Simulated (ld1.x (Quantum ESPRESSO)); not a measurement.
**Cm: generating and testing an ultrasoft potential**

Do these settings give a usable potential? It is generated, then checked for transferability, scattering, ghosts and hardness.

Program: ld1.x (Quantum ESPRESSO) 7.5. Reference atom: LDA (PW92), scalar-relativistic, spherical and spin-unpolarised. All values are calculated.

### 1 The atom and the settings

The settings as typed:

| Item | Value |
| --- | --- |
| element | curium (Cm, Z = 96) |
| type | ultrasoft |
| frozen core | [Xe] 4f14 5d10 |
| valence charge | 18 |
| reference configuration | 5f7 6s2 6p6 6d1 7s2 7p0 |
| partial waves | 6s (bound): rcut 1.70, rcutus 1.90 bohr; 7s (bound): rcut 1.70, rcutus 1.90 bohr; 6p (bound): rcut 2.20, rcutus 2.50 bohr; 7p (bound, empty): rcut 2.20, rcutus 2.50 bohr; 6d (bound): rcut 2.25, rcutus 3.15 bohr; 6d channel at 1.1 Ry: rcut 2.25, rcutus 3.15 bohr; 5f (bound): rcut 0.95, rcutus 1.10 bohr; 5f channel at 0.55 Ry: rcut 0.95, rcutus 1.10 bohr |
| local potential | all-electron potential smoothed inside 1.85 bohr (lloc = -1) |
| core correction | Bessel-smoothed model core inside 0.50 bohr |
| augmentation charge | PSQ, inside the norm-conserving radii |

The outer shells as boxes (Hund's rule for the drawing; the calculation is spin-unpolarised):

```
[Xe] core
4f [↑↓][↑↓][↑↓][↑↓][↑↓][↑↓][↑↓]
5d [↑↓][↑↓][↑↓][↑↓][↑↓]
5f [↑ ][↑ ][↑ ][↑ ][↑ ][↑ ][↑ ]
6s [↑↓]
6p [↑↓][↑↓][↑↓]
6d [↑ ][  ][  ][  ][  ]
7s [↑↓]
7p [  ][  ][  ]
```

### 2 Generating the potential

Cm.in

```
 &input
   title='Cm', zed=96., rel=1, dft='PW', iswitch=3,
   config='[Rn] 5f7 6d1 7s2 7p0',
   nld=4, rlderiv=3.40, eminld=-6.0, emaxld=5.0, deld=0.02
 /
 &inputp
   pseudotype=3, tm=.true., lloc=-1, rcloc=1.85,
   nlcc=.true., new_core_ps=.true., rcore=0.50,
   which_augfun='PSQ', rmatch_augfun_nc=.true.,
   file_pseudopw='Cm.UPF', file_wfcaegen='ae.wfc', file_wfcncgen='nc.wfc', file_beta='beta', file_chi='chi', file_wfcusgen='us.wfc'
 /
8
6S  1  0   2.00   0.00  1.70  1.90  0.0
7S  2  0   2.00   0.00  1.70  1.90  0.0
6P  2  1   6.00   0.00  2.20  2.50  0.0
7P  3  1   0.00   0.00  2.20  2.50  0.0
6D  3  2   1.00   0.00  2.25  3.15  0.0
6D  3  2   0.00   1.10  2.25  3.15  0.0
5F  4  3   7.00   0.00  0.95  1.10  0.0
5F  4  3   0.00   0.55  0.95  1.10  0.0
 &test
   configts(1)='5f7 6s2 6p6 6d1 7s2 7p0'
 /
```

Started as:

```sh
$ ld1.x < Cm.in > Cm.out
```

What the program wrote to Cm.out (without the banner and most projector matrices):

```text
     Program LD1 v.7.5
     --------------------------- All-electron run ----------------------------

     Cm
     scalar relativistic calculation

     atomic number is 96.00
     dft =PW   lsd =0 sic =0 latt =0  beta=0.20 tr2=1.0E-14
     Exchange-correlation= PW
                           (   1   4   0   0   0   0   0)
     mesh =1295 r(mesh) = 100.54967 a.u. xmin = -7.00 dx = 0.01250
     1 Ry =  13.60569312 eV, c = 137.03599908

     n l     nl                  e(Ry)          e(Ha)          e(eV)
     1 0     1S 1( 2.00)     -9473.3303     -4736.6652   -128891.2250
     2 0     2S 1( 2.00)     -1800.9668      -900.4834    -24503.4014
     2 1     2P 1( 6.00)     -1471.4554      -735.7277    -20020.1701
     3 0     3S 1( 2.00)      -461.1002      -230.5501     -6273.5884
     3 1     3P 1( 6.00)      -370.6570      -185.3285     -5043.0459
     4 0     4S 1( 2.00)      -120.5525       -60.2762     -1640.1999
     4 1     4P 1( 6.00)       -91.0857       -45.5428     -1239.2836
     3 2     3D 1(10.00)      -297.6767      -148.8384     -4050.0984
     5 0     5S 1( 2.00)       -27.5223       -13.7612      -374.4603
     5 1     5P 1( 6.00)       -18.1851        -9.0925      -247.4207
     4 2     4D 1(10.00)       -63.3564       -31.6782      -862.0084
     6 0     6S 1( 2.00)        -4.1367        -2.0683       -56.2826
     5 2     5D 1(10.00)        -8.8955        -4.4477      -121.0291
     4 3     4F 1(14.00)       -34.5922       -17.2961      -470.6504
     6 1     6P 1( 6.00)        -1.9186        -0.9593       -26.1036
     5 3     5F 1( 7.00)        -0.5088        -0.2544        -6.9222
     6 2     6D 1( 1.00)        -0.1600        -0.0800        -2.1767
     7 0     7S 1( 2.00)        -0.3458        -0.1729        -4.7047
     7 1     7P 1( 0.00)        -0.0868        -0.0434        -1.1813

     final scf error:  3.1E-15 reached in  37 iterations

     Etot =  -62420.739493 Ry,  -31210.369746 Ha, -849277.426047 eV

     Ekin =   74968.226537 Ry,   37484.113269 Ha, 1019994.684240 eV
     Encl = -159461.750603 Ry,  -79730.875301 Ha,-2169587.643554 eV
     Eh   =   23062.558581 Ry,   11531.279291 Ha,  313782.094689 eV
     Exc  =    -989.774009 Ry,    -494.887004 Ha,  -13466.561421 eV

     normalization and overlap integrals

     s(1S/1S) =  1.000000  <r> =   0.0128  <r2> =    0.0002  r(max) =   0.0075
     s(2S/2S) =  1.000000  <r> =   0.0537  <r2> =    0.0034  r(max) =   0.0450
     s(2P/2P) =  1.000000  <r> =   0.0507  <r2> =    0.0032  r(max) =   0.0392
     s(3S/3S) =  1.000000  <r> =   0.1386  <r2> =    0.0220  r(max) =   0.1285
     s(3P/3P) =  1.000000  <r> =   0.1439  <r2> =    0.0241  r(max) =   0.1318
     s(4S/4S) =  1.000000  <r> =   0.2988  <r2> =    0.1007  r(max) =   0.2860
     s(4P/4P) =  1.000000  <r> =   0.3240  <r2> =    0.1191  r(max) =   0.3082
     s(3D/3D) =  1.000000  <r> =   0.1312  <r2> =    0.0201  r(max) =   0.1079
     s(5S/5S) =  1.000000  <r> =   0.6123  <r2> =    0.4191  r(max) =   0.5831
     s(5P/5P) =  1.000000  <r> =   0.6921  <r2> =    0.5376  r(max) =   0.6526
     s(4D/4D) =  1.000000  <r> =   0.3353  <r2> =    0.1292  r(max) =   0.3082
     s(6S/6S) =  1.000000  <r> =   1.3421  <r2> =    2.0130  r(max) =   1.2345
     s(5D/5D) =  1.000000  <r> =   0.8044  <r2> =    0.7346  r(max) =   0.7303
     s(4F/4F) =  1.000000  <r> =   0.3276  <r2> =    0.1250  r(max) =   0.2653
     s(6P/6P) =  1.000000  <r> =   1.6827  <r2> =    3.1942  r(max) =   1.4891
     s(5F/5F) =  1.000000  <r> =   1.2317  <r2> =    1.8800  r(max) =   0.9145
     s(6D/6D) =  1.000000  <r> =   3.1701  <r2> =   12.2592  r(max) =   2.2494
     s(7S/7S) =  1.000000  <r> =   3.7917  <r2> =   16.2983  r(max) =   3.2322
     s(7P/7P) =  1.000000  <r> =   5.8304  <r2> =   39.1673  r(max) =   4.7619

     ------------------------ End of All-electron run ------------------------

     --------------------- Generating US pseudopotential ---------------------

      Generating local potential from pseudized AE potential:
      Matching radius rcloc =   1.8500

      Local pseudo, rcloc= 1.842 Estimated cut-off energy=     7.43 Ry

      Computing core charge for nlcc:

       r > 0.50 : true rho core
      Core charge pseudized with two Bessel functions
      Integrated core pseudo-charge :  47.23
      Wfc-us  6S rcutus= 1.888  Estimated cut-off energy=    15.09 Ry
      Wfc-us  7S rcutus= 1.888  Estimated cut-off energy=    28.70 Ry
      Wfc-us  6P rcutus= 2.486  Estimated cut-off energy=    13.74 Ry
      Wfc-us  7P rcutus= 2.486  Estimated cut-off energy=    24.80 Ry
      Wfc-us  6D rcutus= 3.113  Estimated cut-off energy=    11.78 Ry
      Wfc-us  6D rcutus= 3.113  Estimated cut-off energy=    20.46 Ry
      Wfc-us  5F rcutus= 1.089  Estimated cut-off energy=   130.29 Ry
      Wfc-us  5F rcutus= 1.089  Estimated cut-off energy=   133.06 Ry

     Q pseudized with Bessel functions
     Expected ecutrho=     614.4345 due to l1=  3   l2=  3

     ------------------- End of pseudopotential generation -------------------

     [... the all-electron block is printed once more ...]


     Computing logarithmic derivative in   3.41925
     Computing logarithmic derivative in   3.41925
     Computing the partial wave expansion
     R is outside the sphere for l=    0 j= 0.00
     R is outside the sphere for l=    0 j= 0.00
     R is outside the sphere for l=    1 j= 0.00
     R is outside the sphere for l=    1 j= 0.00
     R is outside the sphere for l=    2 j= 0.00
     R is outside the sphere for l=    2 j= 0.00
     R is outside the sphere for l=    3 j= 0.00
     R is outside the sphere for l=    3 j= 0.00

     ---------------------- Testing the pseudopotential ----------------------

     Cm
     scalar relativistic calculation

     atomic number is 96.00   valence charge is 18.00
     dft =PW   lsd =0 sic =0 latt =0  beta=0.20 tr2=1.0E-14
     mesh =1295 r(mesh) = 100.54967 xmin = -7.00 dx = 0.01250

     n l     nl             e AE (Ry)        e PS (Ry)    De AE-PS (Ry)
     4 3     5F   1( 7.00)       -0.50877       -0.50871       -0.00006
     1 0     6S   1( 2.00)       -4.13670       -4.13665       -0.00004
     2 1     6P   1( 6.00)       -1.91858       -1.91855       -0.00003
     3 2     6D   1( 1.00)       -0.15998       -0.15997       -0.00001
     2 0     7S   1( 2.00)       -0.34579       -0.34578       -0.00001
     3 1     7P   1( 0.00)       -0.08682       -0.08682       -0.00000

     eps = 3.1E-15  iter =  6

     Etot =  -62420.739493 Ry,  -31210.369746 Ha, -849277.426047 eV
     Etotps =  -431.392317 Ry,    -215.696159 Ha,   -5869.391483 eV

     Ekin =     121.850723 Ry,      60.925362 Ha,    1657.863545 eV
     Encl =    -428.510270 Ry,    -214.255135 Ha,   -5830.179234 eV
     Ehrt =     173.137327 Ry,      86.568663 Ha,    2355.653339 eV
     Ecxc =    -267.378192 Ry,    -133.689096 Ha,   -3637.865623 eV
     (Ecc =    -237.833161 Ry,    -118.916580 Ha,   -3235.884998 eV)
     Epseu=     -30.491906 Ry,     -15.245953 Ha,    -414.863510 eV

     ---------------------- End of pseudopotential test ----------------------
```

Run time: 3.8 s. Hardware: 1 thread of Neoverse-V1, shared host. This counts the later configuration tests of the new file too.

Partial waves on a coarse radial grid (AE all-electron, PS pseudo):

```
r (bohr)    7s AE    7s PS
   0.158  -0.0167  -0.1516
   0.315  -0.0299  -0.2838
   0.473   0.1766  -0.3830
   0.630   0.0830  -0.4384
   0.788  -0.1140  -0.4477
   0.945  -0.2463  -0.4137
   1.102  -0.2786  -0.3443
   1.260  -0.2312  -0.2485
   1.418  -0.1359  -0.1368
   1.575  -0.0203  -0.0188
   1.732   0.0981   0.0985
   1.890   0.2094   0.2094
   2.047   0.3064   0.3064
   2.205   0.3883   0.3883
   2.362   0.4538   0.4538
   2.520   0.5046   0.5046
   2.678   0.5418   0.5418
   2.835   0.5669   0.5669
   2.992   0.5820   0.5820
   3.150   0.5885   0.5885
   3.308   0.5879   0.5879
   3.465   0.5815   0.5815
   3.622   0.5705   0.5705
   3.780   0.5556   0.5556
   3.938   0.5380   0.5380
   4.095   0.5182   0.5182
```

(Part 1 of 2 ends here.)
